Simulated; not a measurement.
# Y3Mo: a trial structure relaxed

Where does Y3Mo go from the start given, ReO3 type (Pm-3m, No. 221)?

Method: DFT PBE, scalar-relativistic, plane waves, PAW.

## 1. The system as given

It takes space group Pm-3m (No. 221, cubic). Conventional cell: a = 4.930 Å, b = 4.930 Å, c = 4.930 Å, α = 90.00°, β = 90.00°, γ = 90.00°. Y (site symmetry 4/mmm) is surrounded by 2 Mo at 2.47 Å. Mo (site symmetry m-3m) has 6 Y at 2.47 Å as nearest neighbours.

As a file:

```xyz
4
Lattice="4.9302 0.0000 0.0000 0.0000 4.9302 0.0000 0.0000 0.0000 4.9302" Properties=species:S:1:pos:R:3 pbc="T T T"
Y     2.4651    0.0000    0.0000
Y     0.0000    2.4651    0.0000
Y     0.0000    0.0000    2.4651
Mo    0.0000    0.0000    0.0000
```

## 2. A first look at the start

File input.yaml:

```yaml
crystal:
  lattice:
    - [4.9302167654, 0.0, 0.0]
    - [0.0, 4.9302167654, 0.0]
    - [0.0, 0.0, 4.9302167654]
  atoms:
    - { symbol: "Y", position: [0.5, 0.0, 0.0] }
    - { symbol: "Y", position: [0.0, 0.5, 0.0] }
    - { symbol: "Y", position: [0.0, 0.0, 0.5] }
    - { symbol: Mo, position: [0.0, 0.0, 0.0] }
basis:
  ecutwfc: 420
kpoints:
  mp_grid: { grid: [4, 4, 4] }
hamiltonian:
  xc: pbe
scf:
  occupations: { method: gaussian, width: 0.1 }
  lower_state_search: "off"
output:
  forces: true
  stress: true
  eigenvalues: true
```

Command:

```console
dft run input.yaml --threads 1 --pin off --max-ram 2560MiB --backend cpu --events-out ev --progress --plain --runs-dir out
```

Output, shortened:

```text
[...]
SCF converged after 8 iterations
Free energy (F): -16497.037835 eV
[...]
E sigma→0 (E₀):  -16497.027052 eV
Entropy (-TS):   -0.021565 eV (-5.391 meV/atom)
Fermi energy:    9.900558 eV
[...]
--- Forces (eV/Å), atoms counted from 1 ---
  atom   1  Y     -0.00000000    -0.00000000     0.00000000
  atom   2  Y      0.00000000    -0.00000000    -0.00000000
  atom   3  Y      0.00000000     0.00000000    -0.00000000
  atom   4  Mo    -0.00000000    -0.00000000     0.00000000
[...]
--- Stress (GPa, compression-positive) ---
       18.455193       0.000000       0.000000
        0.000000      18.455193       0.000000
       -0.000000       0.000000      18.455193
  P = ⅓ Tr σ = 18.4552 GPa (184.552 kbar)
--- Band table (eV; the first three rows and the last of 10) ---
[...]
```

It took 1.8 s on 1 thread of Arm Neoverse V2, shared host; peak memory 0.35 GiB.

From the probe: pressure 18.5 GPa, largest force 0.00 eV/Å, gap on this mesh none (metal). Stress or forces are large, so a loose relaxation on a coarse mesh comes first.

## 3. A loose first relaxation

input.yaml, as its differences from that of step 2:

```diff
@@ -23 +23,6 @@
   eigenvalues: true
+relax:
+  adjacent_minimum: "off"
+  f_tol: 0.04
+  max_steps: 70
+  cell: { stress_tol: 0.4 }
```

Command:

```console
dft run input.yaml --threads 1 --pin off --max-ram 2560MiB --backend cpu --events-out ev --progress --plain --runs-dir out
```

Output:

```text
Warning: RAYON_NUM_THREADS=1 ignored (pool sized by the plan → 1); use --threads N
Engine: dft, aarch64-unknown-linux-gnu
Pseudopotentials: kind: paw
Pseudopotential: Y, paw, valence charge 11, recommended cutoff 420 eV (normal), Y.paw
Pseudopotential: Mo, paw, valence charge 14, recommended cutoff 420 eV (normal), Mo.paw
Functional definition: PBE
  parameter kappa = 0.804
  parameter beta = 0.06672455060314922
  exchange = pbe_x(kappa = kappa, mu = beta*pi^2/3)
  correlation = pbe_c(beta = beta)
Crystal: 4 atoms, lattice volume = 119.839 Å³
Basis set: ecut = 420 eV, 2325 PW (Γ), exchange–correlation on 72×72×72 points (8 copies of the dense FFT grid, shifted against one another)
Bands: 29, of which v1, the nominal top of the filled ones, is band 24 counted from 1 (23 counted from 0)
Symmetry: 48 space group operations
Space group: Pm-3m (ITA 221), of the structure as read, at distance tolerance 4.9e-5 Å
k-points: 10 of 64
Non-local potential: Y, projectors of the file, l = 0: 3, l = 1: 2, l = 2: 2, l = 3: 1
Non-local potential: Mo, projectors of the file, l = 0: 3, l = 1: 2, l = 2: 2, l = 3: 1
PAW form: soft (Blöchl's): semilocal exchange-correlation on the pseudo side does not see the compensation charge
PAW one-centre angular grid: Y, 590 points (default); XC on 64 Gauss nodes
PAW one-centre angular grid: Mo, 590 points (default); XC on 64 Gauss nodes
Initial density: superposition of atomic densities (neutral atoms: chi_scale 0, normalization atom), corrected by the library's trained network
Initial wavefunctions: pseudopotential atomic-orbital guess
Functional: x = pbe(κ = 0.804, μ = 0.2195149727645171), c = pbe(β = 0.06672455060314922)
SCF iter   1: F=—  HF=-16497.033882 eV  |F-HF|=—  |Δ(HF+E_count)|=         —  Δρ=7.58e-3  dr2=3.86e-2  ethr=1.77e-3  ⟨swp⟩=4.8  Hψ=1092  notcnv=0
preconditioner: auto → Resta (q_TF=auto, 2.334 Å⁻¹)  ε∞=19.2  [insulator: Δε(μ)=0.160 eV  Ē_g=3.078 eV  σ=0.100 eV  W_gap=0.62  n_scr=26 (ndim 8)  ℏωp=13.1 eV  f_vac=0.007  D(μ)=4.52/eV (n_scr^D=32)  ε∞_Penn≈19.2]
SCF iter   2: F=—  HF=-16497.038037 eV  |F-HF|=—  |Δ(HF+E_count)|=   4.16e-3  Δρ=4.39e-3  dr2=1.70e-2  ethr=8.21e-5  ⟨swp⟩=1.2  Hψ=391  notcnv=0
SCF iter   3: F=—  HF=-16497.038225 eV  |F-HF|=—  |Δ(HF+E_count)|=   1.88e-4  Δρ=9.76e-4  dr2=2.14e-3  ethr=3.61e-5  ⟨swp⟩=2.0  Hψ=357  notcnv=0
SCF iter   4: F=—  HF=-16497.037963 eV  |F-HF|=—  |Δ(HF+E_count)|=   2.62e-4  Δρ=4.72e-4  dr2=8.18e-4  ethr=4.54e-6  ⟨swp⟩=2.0  Hψ=359  notcnv=0
SCF iter   5: F=—  HF=-16497.037869 eV  |F-HF|=—  |Δ(HF+E_count)|=   9.43e-5  Δρ=2.25e-4  dr2=1.83e-4  ethr=1.74e-6  ⟨swp⟩=1.4  Hψ=293  notcnv=0
SCF iter   6: F=—  HF=-16497.037839 eV  |F-HF|=—  |Δ(HF+E_count)|=   2.97e-5  Δρ=7.08e-5  dr2=1.68e-5  ethr=3.90e-7  ⟨swp⟩=2.0  Hψ=324  notcnv=0
SCF iter   7: F=—  HF=-16497.037834 eV  |F-HF|=—  |Δ(HF+E_count)|=   5.02e-6  Δρ=1.12e-5  dr2=3.35e-7  ethr=3.58e-8  ⟨swp⟩=2.0  Hψ=347  notcnv=0
SCF iter   8: F=-16497.037835 eV  HF=-16497.037835 eV  |F-HF|=1.13e-8  |Δ(HF+E_count)|=   1.32e-7  Δρ=3.05e-6  dr2=1.67e-8  ethr=2.13e-10  ⟨swp⟩=7.6  Hψ=1104  notcnv=0
SCF 1 converged in 8 iterations: F = -16497.037835 eV  dr2 = 1.67e-8
relax step   1: F+E_penalty+E_count = -16497.03783452 eV  Δ(F+E_penalty+E_count) = +0.000e0 eV  max|allowed force component| = 6.416e-29 eV/Å  Δτ_max = 0.0000 Å  P = +18.455 GPa  Ω = 119.839 Å³  (8 SCF iters, dr2 threshold 1.00e-7 eV, accepted)
Crystal: 4 atoms, lattice volume = 138.234 Å³
Basis set: ecut = 420 eV, 2721 PW (Γ), exchange–correlation on 72×72×72 points (8 copies of the dense FFT grid, shifted against one another)
Initial density: handed on by an earlier stage of this run
Initial wavefunctions: those handed on with the density
iter 1 solved again at ethr=2.16e-3 eV; its pass at ethr=3.10e-3 eV (dr2=1.01e0 eV) is discarded
SCF iter   1: F=—  HF=-16498.549572 eV  |F-HF|=—  |Δ(HF+E_count)|=         —  Δρ=1.44e-2  dr2=1.02e0  ethr=2.16e-3  ⟨swp⟩=1.0  Hψ=1453  notcnv=0
preconditioner: auto → LDOS  [metal: Δε(μ)=0.084 eV  Ē_g=2.649 eV  σ=0.100 eV  W_gap=0.42  n_scr=26 (ndim 8)  ℏωp=12.2 eV  f_vac=0.022  D(μ)=5.57/eV (n_scr^D=32)  β→1.0]
SCF iter   2: F=—  HF=-16498.411275 eV  |F-HF|=—  |Δ(HF+E_count)|=   1.38e-1  Δρ=5.36e-3  dr2=3.10e-2  ethr=2.16e-3  ⟨swp⟩=2.0  Hψ=378  notcnv=0
SCF iter   3: F=—  HF=-16498.412523 eV  |F-HF|=—  |Δ(HF+E_count)|=   1.25e-3  Δρ=2.43e-3  dr2=1.81e-2  ethr=6.59e-5  ⟨swp⟩=2.7  Hψ=531  notcnv=0  defer=1
SCF iter   4: F=—  HF=-16498.410429 eV  |F-HF|=—  |Δ(HF+E_count)|=   2.09e-3  Δρ=5.11e-4  dr2=3.41e-4  ethr=3.85e-5  ⟨swp⟩=2.0  Hψ=347  notcnv=0  defer=1
SCF iter   5: F=—  HF=-16498.410367 eV  |F-HF|=—  |Δ(HF+E_count)|=   6.14e-5  Δρ=6.38e-5  dr2=7.02e-6  ethr=7.27e-7  ⟨swp⟩=2.0  Hψ=520  notcnv=0  defer=1
SCF iter   6: F=—  HF=-16498.410372 eV  |F-HF|=—  |Δ(HF+E_count)|=   4.31e-6  Δρ=1.92e-5  dr2=7.10e-7  ethr=8.51e-10  ⟨swp⟩=7.9  Hψ=1301  notcnv=0
SCF iter   7: F=-16498.410372 eV  HF=-16498.410372 eV  |F-HF|=1.84e-9  |Δ(HF+E_count)|=   2.43e-7  Δρ=2.92e-6  dr2=1.35e-8  ethr=8.51e-10  ⟨swp⟩=4.1  Hψ=879  notcnv=0
SCF 2 converged in 7 iterations: F = -16498.410372 eV  dr2 = 1.35e-8
relax step   2: F+E_penalty+E_count = -16498.41037179 eV  Δ(F+E_penalty+E_count) = -1.373e0 eV  max|allowed force component| = 3.127e-30 eV/Å  Δτ_max = 0.0000 Å  P = +6.781 GPa  Ω = 138.234 Å³  energy of the carried Pulay correction = -1.078e-3 eV  (7 SCF iters, dr2 threshold 4.00e-7 eV, accepted)
Crystal: 4 atoms, lattice volume = 151.723 Å³
Basis set: ecut = 420 eV, 2945 PW (Γ), exchange–correlation on 72×72×72 points (8 copies of the dense FFT grid, shifted against one another)
iter 1 solved again at ethr=5.18e-4 eV; its pass at ethr=3.10e-3 eV (dr2=2.43e-1 eV) is discarded
SCF iter   1: F=—  HF=-16498.798297 eV  |F-HF|=—  |Δ(HF+E_count)|=         —  Δρ=6.61e-3  dr2=2.42e-1  ethr=5.18e-4  ⟨swp⟩=1.0  Hψ=1443  notcnv=0
preconditioner: auto → LDOS  [metal: Δε(μ)=0.061 eV  Ē_g=2.506 eV  σ=0.100 eV  W_gap=0.32  n_scr=26 (ndim 8)  ℏωp=11.7 eV  f_vac=0.029  D(μ)=5.78/eV (n_scr^D=32)  β→1.0]
SCF iter   2: F=—  HF=-16498.767463 eV  |F-HF|=—  |Δ(HF+E_count)|=   3.08e-2  Δρ=2.03e-3  dr2=4.80e-3  ethr=5.15e-4  ⟨swp⟩=2.0  Hψ=341  notcnv=0
SCF iter   3: F=—  HF=-16498.768116 eV  |F-HF|=—  |Δ(HF+E_count)|=   6.52e-4  Δρ=1.05e-3  dr2=4.16e-3  ethr=1.02e-5  ⟨swp⟩=2.2  Hψ=398  notcnv=0
SCF iter   4: F=—  HF=-16498.767729 eV  |F-HF|=—  |Δ(HF+E_count)|=   3.87e-4  Δρ=2.11e-4  dr2=6.75e-5  ethr=8.86e-6  ⟨swp⟩=2.0  Hψ=348  notcnv=0
SCF iter   5: F=—  HF=-16498.767787 eV  |F-HF|=—  |Δ(HF+E_count)|=   5.76e-5  Δρ=2.64e-5  dr2=1.06e-6  ethr=1.44e-7  ⟨swp⟩=2.0  Hψ=524  notcnv=0
SCF iter   6: F=-16498.767787 eV  HF=-16498.767787 eV  |F-HF|=1.24e-9  |Δ(HF+E_count)|=   7.28e-7  Δρ=7.97e-6  dr2=1.70e-7  ethr=8.51e-10  ⟨swp⟩=6.3  Hψ=1160  notcnv=0
SCF 3 converged in 6 iterations: F = -16498.767787 eV  dr2 = 1.70e-7
relax step   3: F+E_penalty+E_count = -16498.76778724 eV  Δ(F+E_penalty+E_count) = -3.574e-1 eV  max|allowed force component| = 1.118e-30 eV/Å  Δτ_max = 0.0000 Å  P = +2.079 GPa  Ω = 151.723 Å³  energy of the carried Pulay correction = -1.777e-3 eV  (6 SCF iters, dr2 threshold 4.00e-7 eV, accepted)
Crystal: 4 atoms, lattice volume = 161.859 Å³
Basis set: ecut = 420 eV, 3119 PW (Γ), exchange–correlation on 72×72×72 points (8 copies of the dense FFT grid, shifted against one another)
iter 1 solved again at ethr=1.94e-4 eV; its pass at ethr=3.10e-3 eV (dr2=9.13e-2 eV) is discarded
SCF iter   1: F=—  HF=-16498.824794 eV  |F-HF|=—  |Δ(HF+E_count)|=         —  Δρ=3.84e-3  dr2=9.05e-2  ethr=1.94e-4  ⟨swp⟩=1.0  Hψ=1470  notcnv=0
preconditioner: auto → LDOS  [metal: Δε(μ)=0.083 eV  Ē_g=2.393 eV  σ=0.100 eV  W_gap=0.43  n_scr=26 (ndim 8)  ℏωp=11.3 eV  f_vac=0.039  D(μ)=5.41/eV (n_scr^D=32)  β→1.0]
SCF iter   2: F=—  HF=-16498.812445 eV  |F-HF|=—  |Δ(HF+E_count)|=   1.23e-2  Δρ=1.35e-3  dr2=1.89e-3  ethr=1.93e-4  ⟨swp⟩=2.0  Hψ=350  notcnv=0
SCF iter   3: F=—  HF=-16498.813007 eV  |F-HF|=—  |Δ(HF+E_count)|=   5.62e-4  Δρ=8.58e-4  dr2=3.00e-3  ethr=4.03e-6  ⟨swp⟩=2.1  Hψ=491  notcnv=0
SCF iter   4: F=—  HF=-16498.812765 eV  |F-HF|=—  |Δ(HF+E_count)|=   2.42e-4  Δρ=1.81e-4  dr2=6.23e-5  ethr=4.03e-6  ⟨swp⟩=2.0  Hψ=350  notcnv=0
SCF iter   5: F=—  HF=-16498.812909 eV  |F-HF|=—  |Δ(HF+E_count)|=   1.45e-4  Δρ=1.92e-5  dr2=5.67e-7  ethr=1.32e-7  ⟨swp⟩=2.0  Hψ=524  notcnv=0
SCF iter   6: F=-16498.812910 eV  HF=-16498.812910 eV  |F-HF|=3.85e-8  |Δ(HF+E_count)|=   7.31e-7  Δρ=6.54e-6  dr2=1.22e-7  ethr=8.51e-10  ⟨swp⟩=6.2  Hψ=1136  notcnv=0
SCF 4 converged in 6 iterations: F = -16498.812910 eV  dr2 = 1.22e-7
relax step   4: F+E_penalty+E_count = -16498.81291004 eV  Δ(F+E_penalty+E_count) = -4.512e-2 eV  max|allowed force component| = 6.434e-30 eV/Å  Δτ_max = 0.0000 Å  P = -0.515 GPa  Ω = 161.859 Å³  energy of the carried Pulay correction = -2.258e-3 eV  (6 SCF iters, dr2 threshold 4.00e-7 eV, accepted)
Crystal: 4 atoms, lattice volume = 159.738 Å³
iter 1 solved again at ethr=6.89e-6 eV; its pass at ethr=3.10e-3 eV (dr2=3.24e-3 eV) is discarded
SCF iter   1: F=—  HF=-16498.817034 eV  |F-HF|=—  |Δ(HF+E_count)|=         —  Δρ=7.41e-4  dr2=3.16e-3  ethr=6.89e-6  ⟨swp⟩=1.9  Hψ=1383  notcnv=0
preconditioner: auto → LDOS  [metal: Δε(μ)=0.048 eV  Ē_g=2.448 eV  σ=0.100 eV  W_gap=0.26  n_scr=26 (ndim 8)  ℏωp=11.4 eV  f_vac=0.035  D(μ)=5.37/eV (n_scr^D=32)  β→1.0]
SCF iter   2: F=—  HF=-16498.816588 eV  |F-HF|=—  |Δ(HF+E_count)|=   4.45e-4  Δρ=2.62e-4  dr2=8.51e-5  ethr=6.72e-6  ⟨swp⟩=2.0  Hψ=353  notcnv=0
SCF iter   3: F=—  HF=-16498.816743 eV  |F-HF|=—  |Δ(HF+E_count)|=   1.55e-4  Δρ=1.65e-4  dr2=1.06e-4  ethr=1.81e-7  ⟨swp⟩=2.0  Hψ=488  notcnv=0
SCF iter   4: F=—  HF=-16498.816734 eV  |F-HF|=—  |Δ(HF+E_count)|=   9.01e-6  Δρ=3.19e-5  dr2=1.92e-6  ethr=1.81e-7  ⟨swp⟩=2.0  Hψ=350  notcnv=0
SCF iter   5: F=-16498.816734 eV  HF=-16498.816734 eV  |F-HF|=2.44e-8  |Δ(HF+E_count)|=   2.42e-7  Δρ=3.73e-6  dr2=2.19e-8  ethr=8.51e-10  ⟨swp⟩=6.5  Hψ=1183  notcnv=0
SCF 5 converged in 5 iterations: F = -16498.816734 eV  dr2 = 2.19e-8
relax step   5: F+E_penalty+E_count = -16498.81673427 eV  Δ(F+E_penalty+E_count) = -3.824e-3 eV  max|allowed force component| = 6.787e-30 eV/Å  Δτ_max = 0.0000 Å  P = -0.040 GPa  Ω = 159.738 Å³  energy of the carried Pulay correction = -2.161e-3 eV  (5 SCF iters, dr2 threshold 4.00e-7 eV, accepted)
Basis set: ecut = 420 eV, 3119 PW (Γ), exchange–correlation on 80×80×80 points (8 copies of the dense FFT grid, shifted against one another)
Initial wavefunctions: pseudopotential atomic-orbital guess (no wavefunctions were taken with the density)
iter 1 solved again at ethr=1.61e-7 eV; its pass at ethr=3.10e-3 eV (dr2=7.56e-5 eV) is discarded
SCF iter   1: F=—  HF=-16498.820127 eV  |F-HF|=—  |Δ(HF+E_count)|=         —  Δρ=2.86e-4  dr2=1.34e-5  ethr=1.61e-7  ⟨swp⟩=3.5  Hψ=1902  notcnv=0
preconditioner: auto → LDOS  [metal: Δε(μ)=0.043 eV  Ē_g=2.444 eV  σ=0.100 eV  W_gap=0.23  n_scr=26 (ndim 8)  ℏωp=11.4 eV  f_vac=0.036  D(μ)=5.37/eV (n_scr^D=32)  β→1.0]
SCF iter   2: F=—  HF=-16498.821052 eV  |F-HF|=—  |Δ(HF+E_count)|=   9.25e-4  Δρ=5.22e-5  dr2=7.15e-6  ethr=2.86e-8  ⟨swp⟩=2.0  Hψ=527  notcnv=0
SCF iter   3: F=—  HF=-16498.821051 eV  |F-HF|=—  |Δ(HF+E_count)|=   9.06e-7  Δρ=1.27e-5  dr2=2.69e-7  ethr=1.52e-8  ⟨swp⟩=2.0  Hψ=350  notcnv=0
SCF iter   4: F=—  HF=-16498.821050 eV  |F-HF|=—  |Δ(HF+E_count)|=   3.30e-7  Δρ=2.12e-6  dr2=7.44e-9  ethr=5.72e-10  ⟨swp⟩=2.0  Hψ=352  notcnv=0
SCF iter   5: F=-16498.821050 eV  HF=-16498.821050 eV  |F-HF|=6.91e-11  |Δ(HF+E_count)|=   1.19e-8  Δρ=3.48e-7  dr2=3.04e-10  ethr=5.45e-12  ⟨swp⟩=4.7  Hψ=949  notcnv=0
SCF 6 converged in 5 iterations: F = -16498.821050 eV  dr2 = 3.04e-10
relax step   6: F+E_penalty+E_count = -16498.82105035 eV  Δ(F+E_penalty+E_count) = -4.316e-3 eV  max|allowed force component| = 3.090e-30 eV/Å  Δτ_max = 0.0000 Å  P = +0.018 GPa  Ω = 159.738 Å³  stress off target by 1.82e-2 GPa  SCF on the basis re-selected at this cell (its energy is not comparable with the rows above)  (5 SCF iters)
basis re-selected at this cell: Δ(F+E_penalty+E_count) = -4.316e-3 eV, ΔP = +0.058 GPa vs the last step (what re-selecting the basis moved, of the pressure what is left beyond the Pulay correction that the steps carried, after the strain that the cell walked since its last selection, with what the two solves' SCF thresholds leave and, on support functions, any second-order correction that the steps lacked; it is no measure of the basis error at this ecutwfc). The dense FFT grid was sized anew with the basis: this SCF ran on 40×40×40 points, the steps before it on 36×36×36, so part of this shift can come from that change (see relax.cell in the input reference). This SCF's stress stands 1.82e-2 GPa from its target on what of the cell is left free (relax.cell.stress_tol is 4.00e-1 GPa) and its largest allowed force component is 3.09e-30 eV/Å (relax.f_tol is 4.00e-2 eV/Å): within both
SCF converged after 5 iterations
Free energy (F): -16498.821050 eV
Harris-Foulkes:  -16498.821050 eV  (|F-HF|=6.91e-11)
Internal energy: -16498.794213 eV  (E = F + TS)
E sigma→0 (E₀):  -16498.807632 eV
Entropy (-TS):   -0.026837 eV (-6.709 meV/atom)
Fermi energy:    6.828326 eV
--- Per-component energies (eV) ---
  E_band       = -692.198911
  E_kinetic    = 1358.582568
  E_local      = -4765.719796  (includes V_loc(G=0)·N_el)
  E_nonlocal   = 299.334832
  E_hartree    = 1772.333717
  E_xc         = -700.534573
  E_vxc        = -822.345509  (∫ρ·V_xc dr)
  E_paw        = -11679.395524  (= ΣΔE_a)
  E_vpaw       = -306.718653  (= ΣTr[D̂ρ^β])
  E_aug_tail   = 0.000055  (compensation charges beyond the density's cutoff)
  E_ewald      = -2783.395492
  E_smearing   = -0.026837  (= −TS)
  E_closure    = -0.000000  (closes the sum)
  Σ components = -16498.821050   (vs F -16498.821050, Δ=0.00e0)
--- Forces (eV/Å), atoms counted from 1 ---
  atom   1  Y     -0.00000000    -0.00000000     0.00000000
  atom   2  Y      0.00000000    -0.00000000     0.00000000
  atom   3  Y     -0.00000000     0.00000000    -0.00000000
  atom   4  Mo     0.00000000     0.00000000    -0.00000000
  max |Σ_I F_I| component: 4.47e-30 eV/Å
--- Stress (GPa, compression-positive) ---
        0.018230      -0.000000       0.000000
       -0.000000       0.018230       0.000000
        0.000000       0.000000       0.018230
  P = ⅓ Tr σ = 0.0182 GPa (0.182 kbar)
--- Band table (eV; the first three rows and the last of 10) ---
  k-point 0: bands = ["-52.9242", "-35.9936", "-35.9715", "-35.9715", "-27.1942", "-27.1942", "-27.1942", "-16.0842", "-16.0842", "-16.0842", "-16.0331", "-16.0331", "-16.0331", "-15.7928", "-15.7928", "-15.7928", "2.7979", "4.5362", "4.5362", "4.5362", "4.9685", "4.9685", "5.8769", "6.8347", "6.8347", "8.7496", "8.7496", "8.7496", "9.3907"]
  k-point 1: bands = ["-52.9241", "-35.9922", "-35.9771", "-35.9715", "-27.1941", "-27.1941", "-27.1710", "-16.0783", "-16.0755", "-16.0755", "-16.0386", "-16.0386", "-16.0343", "-15.8698", "-15.7985", "-15.7985", "3.1676", "4.5736", "4.8148", "4.8148", "5.0125", "5.2231", "6.2048", "6.5890", "7.1540", "8.2138", "8.2138", "8.4503", "9.1994"]
  k-point 2: bands = ["-52.9241", "-35.9874", "-35.9862", "-35.9714", "-27.1939", "-27.1939", "-27.1477", "-16.0630", "-16.0598", "-16.0598", "-16.0508", "-16.0508", "-16.0355", "-15.9556", "-15.8042", "-15.8042", "3.6431", "4.6126", "5.0527", "5.1642", "5.1878", "5.1878", "6.2943", "7.1087", "7.6444", "7.6444", "7.6998", "8.6674", "9.0029"]
  k-point 9: bands = ["-52.9238", "-35.9873", "-35.9873", "-35.9873", "-27.1471", "-27.1471", "-27.1471", "-16.1375", "-16.1375", "-16.1375", "-16.0929", "-15.9669", "-15.9669", "-15.9669", "-15.8849", "-15.8849", "5.6264", "5.6264", "5.6264", "6.0235", "6.0235", "6.0235", "6.4321", "6.9479", "7.3830", "7.3830", "8.2495", "8.2495", "8.2495"]
--- Relaxed structure (5 steps of the walk, 5 accepted, 1 SCFs on fresh bases) ---
  F+E_penalty+E_count = -16498.82105035 eV   max|allowed force component| = 3.090e-30 eV/Å   (the final SCF, on the basis selected at the relaxed cell)
  cell:  # Å, volume = 159.7385 Å³
    - [5.425875735046144, -5.015442563508997e-37, 1.925929944387236e-33]
    - [-5.015442563508997e-37, 5.4258757350461435, -7.703719777548943e-34]
    - [2.4395112628904986e-33, -7.703719777548943e-34, 5.425875735046144]
  atoms:
    - { symbol: Y, position: [0.5, 7.780206540800297e-34, -9.765949632799346e-36] }
    - { symbol: Y, position: [-1.3151478838835565e-33, 0.5000000000000001, -7.487228051815483e-35] }
    - { symbol: Y, position: [-1.3932754809457891e-33, -9.440417978384561e-35, 0.5] }
    - { symbol: Mo, position: [1.4583818118318794e-33, -1.3346797831500876e-34, 2.5065937390857252e-34] }
```

It took 12 s on 1 thread of Arm Neoverse V2, shared host; peak memory 0.4 GiB.

Step by step:

```csv
step,E - E(step 1) (eV/cell),largest force component (eV/Å),pressure (GPa),volume (Å³)
1,0.0000,0.0000,18.46,119.84
2,-1.3725,0.0000,6.78,138.23
3,-1.7300,0.0000,2.08,151.72
4,-1.7751,0.0000,-0.52,161.86
5,-1.7789,0.0000,-0.04,159.74
6,-1.7832,0.0000,0.02,159.74
```

Step 1 is the start. Step 6 repeats the geometry before it on a plane-wave basis chosen anew for that cell, so its energy need not be comparable with the rows above.

|  | before | after | change |
| --- | --- | --- | --- |
| a (Å) | 4.930 | 5.426 | +10.1 % |
| b (Å) | 4.930 | 5.426 | +10.1 % |
| c (Å) | 4.930 | 5.426 | +10.1 % |
| volume (Å³/atom) | 29.96 | 39.93 | +33.3 % |
| shortest distance (Å) | 2.465 | 2.713 | +10.1 % |
| space group (0.01 Å) | Pm-3m | Pm-3m | same |

Forces and stress were held to the start's 48 operations: a distortion of lower symmetry was not tested.

[end of part 1 of 2]
